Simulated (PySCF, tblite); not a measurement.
**C₅H₉GeNSe: geometry, infrared bands and NMR shifts**

What infrared bands and NMR shifts should C₅H₉GeNSe (`C[C@@H]1[GeH2][CH2][C@@H]1[Se]C#N`) show?

Programs: tblite 0.8.0 and PySCF 2.14.0, with density-fitted response routines of our own. Each step states its level of theory. These are calculated values for one molecule in the gas phase, unless marked as measured. Atoms count from 0, in the outputs and in this text.

## 1. The starting structure

17 atoms, charge 0, multiplicity 1; geometry from: force field or distance geometry start.

Bonds of the start (Å): C0–C1 1.49, C1–Ge2 1.94, Ge2–C3 1.92, C3–C4 1.49, C4–Se5 1.94, Se5–C6 1.88, C6–N7 1.15, C4–C1 1.51, C0–H8 1.10, C0–H9 1.12, C0–H10 1.13, C1–H11 1.09, Ge2–H12 1.53, Ge2–H13 1.54, C3–H14 1.11, C3–H15 1.10, C4–H16 1.13.

## 2. Geometry optimisation with GFN2-xTB

The job: settings as JSON, then the geometry in Å.

```
{"job": {"kind": "relax", "xc": "GFN2-xTB", "basis": "xTB"}, "charge": 0, "multiplicity": 1}
C     -1.139400     1.604000     0.395300
C     -0.727500     0.445200    -0.452700
Ge    -1.595100    -1.210500     0.073700
C      0.213400    -1.229100     0.709300
C      0.649000    -0.107700    -0.177400
Se     1.869000     1.126400     0.691200
C      3.500700     0.217500     0.908500
N      4.506300    -0.326400     1.064400
H     -0.258000     2.145100     0.770800
H     -1.813000     1.239200     1.218300
H     -1.781100     2.275300    -0.240700
H     -0.889800     0.641200    -1.514700
H     -1.924800    -2.149900    -1.091400
H     -2.677500    -1.078300     1.155700
H      0.239800    -0.921900     1.780500
H      0.745700    -2.165500     0.498700
H      1.075300    -0.492700    -1.150200
```

Started as:

```sh
$ OMP_NUM_THREADS=1 python probes_run.py task.json out
```

The driver reads the jobs from task.json and runs them one after another.

What it wrote:

```text
step      E/eV     max force
  0    -631.17315    2.670
  1    -631.44122    1.601
  2    -631.51614    3.388
  3    -631.64323    0.951
  4    -631.70569    0.819
  5    -631.76714    0.552
  6    -631.78864    0.414
  7    -631.81441    0.376
  8    -631.82831    0.371
  9    -631.84154    0.296
 10    -631.85176    0.311
 11    -631.86062    0.318
 12    -631.86803    0.332
 13    -631.87586    0.281
 14    -631.88244    0.188
 15    -631.88767    0.163
 16    -631.89265    0.196
 17    -631.89785    0.240
 18    -631.90296    0.198
 19    -631.90811    0.195
 20    -631.91411    0.200
 21    -631.92248    0.320
 22    -631.93400    0.387
 23    -631.94647    0.394
 24    -631.95835    0.338
 25    -631.96800    0.711
 26    -631.97461    0.896
 27    -631.98470    0.363
 28    -631.99565    0.181
 29    -632.00262    0.162
 30    -632.00672    0.170
 31    -632.01021    0.161
 32    -632.01450    0.109
 33    -632.01712    0.152
 34    -632.01927    0.114
 35    -632.02084    0.110
 36    -632.02210    0.083
 37    -632.02320    0.087
 38    -632.02426    0.106
 39    -632.02531    0.078
 40    -632.02624    0.077
 41    -632.02710    0.070
 42    -632.02823    0.118
 43    -632.02980    0.148
 44    -632.03148    0.124
 45    -632.03276    0.077
 46    -632.03358    0.069
 47    -632.03439    0.082
 48    -632.03542    0.098
 49    -632.03656    0.093
 50    -632.03744    0.068
 51    -632.03796    0.061
 52    -632.03834    0.060
 53    -632.03874    0.057
 54    -632.03930    0.053
 55    -632.03964    0.043
 56    -632.03993    0.039
 57    -632.04012    0.032
 58    -632.04027    0.027
 59    -632.04041    0.033
 60    -632.04053    0.031
 61    -632.04062    0.028
 62    -632.04069    0.023
 63    -632.04076    0.023
 64    -632.04085    0.034
 65    -632.04095    0.029
 66    -632.04103    0.020
 67    -632.04107    0.013
 68    -632.04110    0.018
 69    -632.04113    0.022
 70    -632.04117    0.017
 71    -632.04120    0.008
```

Relaxation path: (not every step is listed)

| step | energy from step 0 (eV) | largest force (eV/Å) |
| --- | --- | --- |
| 0 | 0.0000 | 2.6698 |
| 1 | -0.2681 | 1.6007 |
| 2 | -0.3430 | 3.3878 |
| 3 | -0.4701 | 0.9507 |
| 4 | -0.5325 | 0.8190 |
| 5 | -0.5940 | 0.5523 |
| 6 | -0.6155 | 0.4142 |
| 7 | -0.6413 | 0.3755 |
| 8 | -0.6552 | 0.3712 |
| 13 | -0.7027 | 0.2810 |
| 18 | -0.7298 | 0.1980 |
| 23 | -0.7733 | 0.3941 |
| 28 | -0.8225 | 0.1812 |
| 33 | -0.8440 | 0.1521 |
| 38 | -0.8511 | 0.1064 |
| 43 | -0.8567 | 0.1482 |
| 48 | -0.8623 | 0.0979 |
| 53 | -0.8656 | 0.0573 |
| 58 | -0.8671 | 0.0271 |
| 63 | -0.8676 | 0.0234 |
| 66 | -0.8679 | 0.0204 |
| 67 | -0.8679 | 0.0128 |
| 68 | -0.8680 | 0.0177 |
| 69 | -0.8680 | 0.0220 |
| 70 | -0.8680 | 0.0168 |
| 71 | -0.8681 | 0.0081 |

Distances of close pairs at the start and the end, largest changes first:

| bond | before (Å) | after (Å) | change (Å) |
| --- | --- | --- | --- |
| Ge2–C3 | 1.917 | 1.991 | +0.074 |
| Se5–C6 | 1.880 | 1.809 | -0.071 |
| C1–Ge2 | 1.942 | 2.012 | +0.070 |
| C4–Se5 | 1.941 | 2.009 | +0.069 |
| C0–H10 | 1.126 | 1.089 | -0.037 |
| C4–H16 | 1.130 | 1.094 | -0.036 |
| C0–H9 | 1.124 | 1.090 | -0.034 |
| C3–C4 | 1.494 | 1.528 | +0.034 |

The next job starts from the end point, and lists it.

## 3. Harmonic vibrations with GFN2-xTB

The job: settings as JSON, then the geometry in Å.

```
{"job": {"kind": "ir", "xc": "GFN2-xTB", "basis": "xTB"}, "charge": 0, "multiplicity": 1}
C     -1.182831     1.652388     0.400467
C     -0.700228     0.533533    -0.506413
Ge    -1.534162    -1.237689    -0.041233
C      0.242587    -1.207320     0.857543
C      0.642273    -0.075332    -0.088243
Se     1.939732     1.239572     0.702707
C      3.284512     0.030752     0.763645
N      4.133029    -0.741180     0.799460
H     -0.533917     2.527607     0.311754
H     -1.186328     1.333679     1.443216
H     -2.193655     1.951779     0.127431
H     -0.691377     0.879545    -1.541175
H     -1.686237    -2.236699    -1.158915
H     -2.782950    -1.238708     0.807201
H      0.161129    -0.864890     1.889187
H      0.914747    -2.061837     0.834403
H      1.166678    -0.473171    -0.961480
```

What it wrote:

```text
mode    cm-1     km/mol
  1      28.0      1.75
  2      68.3      3.52
  3      84.4      1.95
  4     170.5      0.59
  5     195.3      0.02
  6     211.2      0.14
  7     236.0      0.20
  8     279.5      2.36
  9     345.2      7.63
 10     380.5      1.37
 11     392.8     30.71
 12     476.6     14.83
 13     487.6      6.96
 14     525.5      3.33
 15     532.0     74.00
 16     579.1      5.28
 17     587.8     85.65
 18     693.2      7.83
 19     772.8     51.47
 20     791.3    354.45
 21     877.2      8.21
 22     989.3      6.39
 23    1002.9      5.87
 24    1022.4      6.14
 25    1074.4     12.80
 26    1111.7      4.92
 27    1144.6      4.07
 28    1160.3     18.25
 29    1194.4     31.60
 30    1259.9      2.70
 31    1297.6      0.57
 32    1406.5      5.92
 33    1443.3      3.23
 34    1479.5      3.63
 35    1489.3      7.94
 36    1888.6    331.98
 37    1985.1    465.57
 38    2281.9    319.27
 39    2921.5     14.97
 40    2953.5     32.42
 41    2960.6     61.36
 42    2972.4     17.94
 43    2995.3     38.41
 44    3005.3     12.32
 45    3015.2     19.76
```

Hardware: 1 thread of Arm Neoverse N1, shared host.

The strongest bands and the atoms that carry them (share of the mass-weighted mode):

| cm⁻¹ | km/mol | atoms |
| --- | --- | --- |
| 532 | 74.0 | H13 52 %, H12 28 % |
| 588 | 85.7 | C1 25 %, H12 25 %, C3 14 % |
| 773 | 51.5 | H15 27 %, H14 23 %, C3 21 % |
| 791 | 354.4 | H12 49 %, H13 41 % |
| 1889 | 332.0 | H13 64 %, H12 35 % |
| 1985 | 465.6 | H12 64 %, H13 35 % |
| 2282 | 319.3 | C6 56 %, N7 43 % |
| 2961 | 61.4 | H8 80 %, H11 10 % |

## 4. Nuclear shieldings: PBE0/pcSseg-1

Same as in step 3 but for these lines:

```diff
@@ -1,2 +1,2 @@
-{"job": {"kind": "ir", "xc": "GFN2-xTB", "basis": "xTB"}, "charge": 0, "multiplicity": 1}
+{"job": {"kind": "nmr", "xc": "PBE0", "basis": "pcSseg-1"}, "charge": 0, "multiplicity": 1}
 C     -1.182831     1.652388     0.400467
```

Level: GIAO PBE0/pcSseg-1 NMR shielding, non-relativistic, gas phase.

What it wrote:

```text
coarse grid: 68016 points
cycle   1  E = -4727.7272846619  dE = -6.879e-01  |g| = 1.194e+00  |ddm| = 4.127e+00
cycle   2  E = -4727.5207283543  dE =  2.066e-01  |g| = 1.419e+00  |ddm| = 1.485e+00
cycle   3  E = -4727.7887883127  dE = -2.681e-01  |g| = 5.292e-01  |ddm| = 1.228e+00
cycle   4  E = -4727.8463489632  dE = -5.756e-02  |g| = 1.368e-01  |ddm| = 3.742e-01
cycle   5  E = -4727.8493217031  dE = -2.973e-03  |g| = 2.904e-02  |ddm| = 1.084e-01
cycle   6  E = -4727.8495048104  dE = -1.831e-04  |g| = 1.139e-02  |ddm| = 3.657e-02
cycle   7  E = -4727.8495358515  dE = -3.104e-05  |g| = 2.406e-03  |ddm| = 1.235e-02
cycle   8  E = -4727.8495368269  dE = -9.754e-07  |g| = 6.259e-04  |ddm| = 2.347e-03
final grid: 141496 points
cycle   9  E = -4727.8495772268  dE =  3.780e-08  |g| = 9.760e-04  |ddm| = 2.757e-03
cycle  10  E = -4727.8495766652  dE =  5.616e-07  |g| = 1.854e-03  |ddm| = 2.136e-03
cycle  11  E = -4727.8495774239  dE = -7.587e-07  |g| = 3.254e-04  |ddm| = 1.422e-03
cycle  12  E = -4727.8495774470  dE = -2.306e-08  |g| = 3.057e-05  |ddm| = 2.309e-04
cycle  13  E = -4727.8495774472  dE = -2.055e-10  |g| = 8.479e-06  |ddm| = 3.620e-05
converged SCF energy = -4727.8495774472

GIAO shielding tensors (ppm)
atom      isotropic    diamagn.    paramagn.     s11        s22        s33       span
  0 C      168.603     247.150     -78.547    152.019    170.943    182.846     30.827
  1 C      148.763     247.362     -98.599    121.983    147.861    176.445     54.462
  2 Ge    1472.697    2757.144   -1284.447   1383.767   1501.798   1532.527    148.760
  3 C      158.051     251.798     -93.747    124.796    149.548    199.808     75.012
  4 C      125.702     249.237    -123.535     78.705    135.122    163.279     84.574
  5 Se    1548.648    2996.284   -1447.636   1057.929   1552.792   2035.222    977.294
  6 C       69.380     262.095    -192.715    -47.973    -38.660    294.772    342.745
  7 N      -87.454     338.295    -425.750   -289.711   -236.859    264.207    553.918
  8 H       30.500      29.393       1.107     24.519     30.509     36.473     11.953
  9 H       29.977      30.157      -0.180     27.358     28.684     33.889      6.530
 10 H       30.161      28.661       1.500     24.913     27.568     38.002     13.089
 11 H       29.136      31.594      -2.458     25.298     26.834     35.277      9.979
 12 H       26.979      29.736      -2.757     20.630     21.747     38.561     17.932
 13 H       27.059      29.278      -2.219     20.522     22.028     38.628     18.106
 14 H       29.084      31.186      -2.101     25.547     28.685     33.021      7.475
 15 H       28.812      32.093      -3.281     23.598     27.942     34.895     11.298
 16 H       27.007      33.521      -6.514     22.365     28.412     30.243      7.878
```

It took 2 min on 1 thread of Arm Neoverse N1, shared host; peak memory 1 GiB.

Shifts follow as δ = σ(reference) − σ, with reference shieldings (ppm) from runs at the same level and on the same kind of geometry: 1H TMS 31.72, 13C TMS 186.9, 15N NH3 267.7, 77Se Me2Se 1758, 73Ge GeMe4 1331. The references are single molecules in the gas phase, so shifts against H2O, NH3, PH3, H3PO4 or CFCl3 are not on the usual liquid scales and can be off by tens of ppm. Atoms listed in one row are averaged.

| atoms | environment | σ (ppm) | δ (ppm) |
| --- | --- | --- | --- |
| C6 | nitrile carbon | 69.4 | 117.5 |
| C4 | sp3 CH bonded to Se | 125.7 | 61.2 |
| C1 | sp3 CH bonded to Ge | 148.8 | 38.2 |
| C3 | sp3 CH2 bonded to Ge | 158.1 | 28.9 |
| C0 | methyl carbon | 168.6 | 18.3 |
| H12 | hydrogen on a germanium bonded to 2 C, in a 4-membered ring | 26.98 | 4.74 |
| H16 | hydrogen on an sp3 CH bonded to Se | 27.01 | 4.71 |
| H13 | hydrogen on a germanium bonded to 2 C, in a 4-membered ring | 27.06 | 4.66 |
| H15 | hydrogen on an sp3 CH2 bonded to Ge | 28.81 | 2.91 |
| H14 | hydrogen on an sp3 CH2 bonded to Ge | 29.08 | 2.63 |
| H11 | hydrogen on an sp3 CH bonded to Ge | 29.14 | 2.58 |
| H8, H9, H10 | hydrogen on a methyl carbon | 30.21 | 1.50 |
| Ge2 | germanium bonded to 2 C, 2 H, in a 4-membered ring | 1473 | -142 |
| Se5 | selenium bonded to 2 C | 1549 | 210 |
| N7 | nitrile nitrogen | -87.5 | 355.2 |

The run also stored atomic charges by several schemes (e):

| atoms | Mulliken | IAO | Hirshfeld | ESP fit |
| --- | --- | --- | --- | --- |
| C0 | -0.21 | -0.41 | -0.12 | -0.69 |
| C1 | -0.46 | -0.32 | -0.10 | 0.21 |
| Ge2 | 0.40 | 0.60 | 0.35 | 0.19 |
| C3 | -0.33 | -0.50 | -0.16 | -0.20 |
| C4 | -0.30 | -0.19 | -0.03 | -0.50 |
| Se5 | 0.12 | 0.25 | 0.14 | -0.06 |
| C6 | 0.01 | -0.08 | 0.00 | 0.36 |
| N7 | -0.26 | -0.24 | -0.23 | -0.45 |

Mayer bond orders: C0–C1 1.01, C1–Ge2 0.89, Ge2–C3 0.94, C3–C4 0.93, C4–Se5 0.94, Se5–C6 1.04, C6–N7 2.95, C4–C1 0.93.

Ring of atoms C1, Ge2, C3, C4: NICS(0) -2.0, NICS(1) -1.4, NICS(1)zz 4.5 ppm (means of both faces).

Orbitals, density, ELF and potential are computed afterwards from the orbital file.

Frontier orbitals at PBE0/pcSseg-1, with the share of their density that lies nearest to each atom:

| orbital | energy (eV) | lies on |
| --- | --- | --- |
| HOMO | -7.09 | Se5 66 %; N7 15 % |
| LUMO | -0.87 | Se5 34 %; C4 20 %; C6 13 % |

ELF in a plane through or near 8 of the atoms.

Ten even steps from '0' (0.00) to '9' (1.00):
```
0000000000000000000000000000
0000000000000000000000000000
0000000000000000000000000000
0000000012320006510000000000
0000000036872079950000000000
0000000047575089965860000000
0000012142525059869993000000
0001246671635115539994000000
0014667286256315647850000000
0047838564246523420000000000
0058957861048712431000000000
0037986410146642124420000000
0002553100994581736972000000
0000000006998671427972000000
0000000006996343235630000000
0000000000540011221000000000
0000000000000000000000000000
0000000000000000000000000000
0000000000000000000000000000
0000000000000000000000000000
```
The map spans 13.7 Å across and 10.3 Å up, centred on the molecule. Atoms in the plane (x, y in Å): C0 (1.4, 1.4), Ge2 (1.3, -1.5), Se5 (-1.7, 1.6), C6 (-3.3, 0.6), N7 (-4.2, 0.0), H8 (1.0, 2.4), H10 (2.5, 1.5), H15 (-1.3, -1.8).

On the surface of density 0.002 e/bohr³ the electrostatic potential runs from -1.81 V near N7 to 1.32 V near Ge2.

## 5. Outcome

| quantity | value |
| --- | --- |
| strongest single infrared mode (GFN2-xTB) | 1985 cm⁻¹, 466 km/mol |
| zero-point energy (GFN2-xTB) | 75.4 kcal/mol |
| 13C shifts against TMS (PBE0/pcSseg-1) | 117.5, 61.2, 38.2, 28.9, 18.3 ppm |
| 1H shifts against TMS (PBE0/pcSseg-1, means over atoms taken as alike) | 4.74, 4.71, 4.66, 2.91, 2.63, 2.58, 1.50 ppm |
| 73Ge shifts against GeMe4 (PBE0/pcSseg-1) | -142 ppm |
| 77Se shifts against Me2Se (PBE0/pcSseg-1) | 210 ppm |
| 15N shifts against NH3 (PBE0/pcSseg-1) | 355.2 ppm |
| surface potential, least and greatest | -1.81 V and 1.32 V |

In words: The optimisation took 71 steps and gained 0.868 eV; among the close pairs (by a distance rule), Ge2–C3 changed most, from 1.917 to 1.991 Å. All 45 modes are real, so the xTB geometry is a minimum. The strongest single mode, at 1985 cm⁻¹, moves mainly H12 and H13. GFN2-xTB is a fitted tight-binding method: band positions and strengths are rough. Its intensities can rank the bands wrongly. The most deshielded carbon is C6 (nitrile carbon), at 117.5 ppm: typical of a nitrile. At PBE0/pcSseg-1: Shielding is most anisotropic at Se5 (span 977 ppm, paramagnetic term -1448 ppm). By nearest atom (PBE0/pcSseg-1), the HOMO sits on Se5 66 %; N7 15 % and the LUMO on Se5 34 %; C4 20 %. Spin-orbit coupling is left out, which matters for shieldings and couplings at and beside the heavy atoms.
